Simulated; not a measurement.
# C3H7FSi: single point in a Gaussian basis, by script

The task is a single point in a Gaussian basis, for C3H7FSi. SMILES: CC([SiH3])=CF.

Program: an electronic-structure code through its Python package. Level of theory: wB97M-V/STO-3G. These are calculated values, not measurements.

**1. The structure**

Bond lengths: C1–C2 1.470 Å, C2–Si3 1.827 Å, C2–C4 1.369 Å, C4–F5 1.389 Å, C1–H6 1.174 Å, C1–H7 1.077 Å, C1–H8 1.063 Å, Si3–H9 1.534 Å, Si3–H10 1.456 Å, Si3–H11 1.497 Å, C4–H12 1.028 Å. Angles (14 of 18 angles, heavy atoms first): C1–C2–Si3 113.5°, C1–C2–C4 127.6°, Si3–C2–C4 118.9°, C2–C4–F5 116.4°, C2–C1–H6 109.3°, C2–C1–H7 112.9°, C2–C1–H8 111.7°, C2–Si3–H9 109.7°, C2–Si3–H10 111.9°, C2–Si3–H11 110.1°, C2–C4–H12 131.8°, F5–C4–H12 111.8°, H6–C1–H7 104.8°, H6–C1–H8 104.7°.

No structure file is read: the coordinates are typed or built in the script.

**2. Script**

The input, run_energy.py:

```python
"""Electronic structure of the C3H7FSi molecule."""

import logging
import sys

import dft as az

logging.basicConfig(stream=sys.stdout, format="%(levelname)s:%(name)s:%(message)s")
log = logging.getLogger("run")
log.setLevel(logging.INFO)

GEOMETRY = """
C    -1.39960   -0.23750    0.26620
C    -0.05790    0.25440   -0.07980
Si    1.25310   -1.00350    0.11410
C     0.28780    1.50900   -0.50600
F    -0.75280    2.41380   -0.67280
H    -2.18200    0.62360    0.10580
H    -1.49260   -0.50380    1.30600
H    -1.71460   -1.01320   -0.38940
H     1.33580   -1.44060    1.58220
H     1.01640   -2.16880   -0.72590
H     2.58720   -0.41200   -0.21740
H     1.19630    1.92360   -0.74900
"""

c3h7fsi = az.Crystal.molecule()
for line in GEOMETRY.strip().splitlines():
    symbol, *xyz = line.split()
    c3h7fsi = c3h7fsi.atom(symbol, [float(v) for v in xyz])

calc = (
    c3h7fsi.calculation()
    .basis(gaussian="STO-3G")
    .functional(az.LibraryFunctional("wB97M-V"))
)
out = calc.run(threads=1)
summary = out.report

for key in ("converged", "free_energy_ev", "reference_energy_ev", "n_frozen", "n_occupied", "n_virtual"):
    log.info(f"{key:22s} {summary[key]}")
```

**3. The run**

Launch:

```bash
$ python run_energy.py
```

What it wrote:

```text
INFO:run:converged              True
INFO:run:free_energy_ev         -13649.222394450075
INFO:run:reference_energy_ev    -13649.222394450075
INFO:run:n_frozen               0
INFO:run:n_occupied             [24, 24]
INFO:run:n_virtual              [12, 12]
```

Run time: 8.8 s. Hardware: 1 thread of Arm Neoverse V1, shared host; peak memory 0.22 GiB.

**4. Size and end state of the run**

From the engine's report, whether the script printed it or not:

```
             item         value
SCF cycles in all            14
         orbitals            36
total energy (eV)  -13649.22239
```

**5. Again, from the shell**

The engine's input of that run, saved to a file, gives the whole log.

The input, input.yaml:

```yaml
crystal:
  periodic: [false, false, false]
  atoms:
    - { symbol: C, position_ang: [-1.3996, -0.2375, 0.2662] }
    - { symbol: C, position_ang: [-0.0579, 0.2544, -0.0798] }
    - { symbol: Si, position_ang: [1.2531, -1.0035, 0.1141] }
    - { symbol: C, position_ang: [0.2878, 1.509, -0.506] }
    - { symbol: F, position_ang: [-0.7528, 2.4138, -0.6728] }
    - { symbol: H, position_ang: [-2.182, 0.6236, 0.1058] }
    - { symbol: H, position_ang: [-1.4926, -0.5038, 1.306] }
    - { symbol: H, position_ang: [-1.7146, -1.0132, -0.3894] }
    - { symbol: H, position_ang: [1.3358, -1.4406, 1.5822] }
    - { symbol: H, position_ang: [1.0164, -2.1688, -0.7259] }
    - { symbol: H, position_ang: [2.5872, -0.412, -0.2174] }
    - { symbol: H, position_ang: [1.1963, 1.9236, -0.749] }
basis:
  gaussian: { orbitals: STO-3G }
hamiltonian:
  xc: { name: wB97M-V }
```

Launch:

```bash
$ dft run input.yaml --threads 1 --pin off --max-ram 4096MiB --backend cpu --events-out ev --progress --plain --runs-dir out
```

What it wrote (excerpt; [...] marks lines left out):

```text
Warning: RAYON_NUM_THREADS=1 ignored (pool sized by the plan → 1); use --threads N
[...]
Functional definition: wB97M-V
[...]
  gx(w, u) = 1 - cx + cx01*u + cx10*w
  gss(w, u) = css00 + css04*u^4 + css10*w + css20*w^2 + css43*w^4*u^3
  gos(w, u) = cos00 + cos10*w + (cos20 + cos21*u)*w^2 + (cos60 + cos61*u)*w^6
[...]
      + integral(e_c_pw_mod_opposite_spin*gos(b97_w_opposite, b97_u_opposite)) + vv10(b, c)
477 factors; integrals over basis functions are off by at most 4.5e-5 eV
189 factors; integrals over basis functions are off by at most 3.1e-6 eV
[...]
mean field -13649.22236533 eV, -501.5996701505 hartree, gradient 1.6e-5 eV, S^2 0.000000; 0 other end points of the search recorded, 0 dependent functions left out
reference -13649.22239445 eV, -501.5996712208 hartree; 24, 24 occupied and 12, 12 virtual orbitals, 477 factors
Total energy: -13649.22239445 eV, -501.5996712208 hartree
```

Run time: 8.5 s. Hardware: 1 thread of Arm Neoverse V1, shared host; peak memory 0.17 GiB.

Script and command line differ by 0.000 meV in the energy.

**6. Outcome**

| quantity | value |
| --- | --- |
| total energy | -13649.2224 eV |

In words: The run converged in 14 cycles with 36 orbitals. The geometry is a force-field or estimated start, not a minimum of this method, and the basis set is short of its limit.
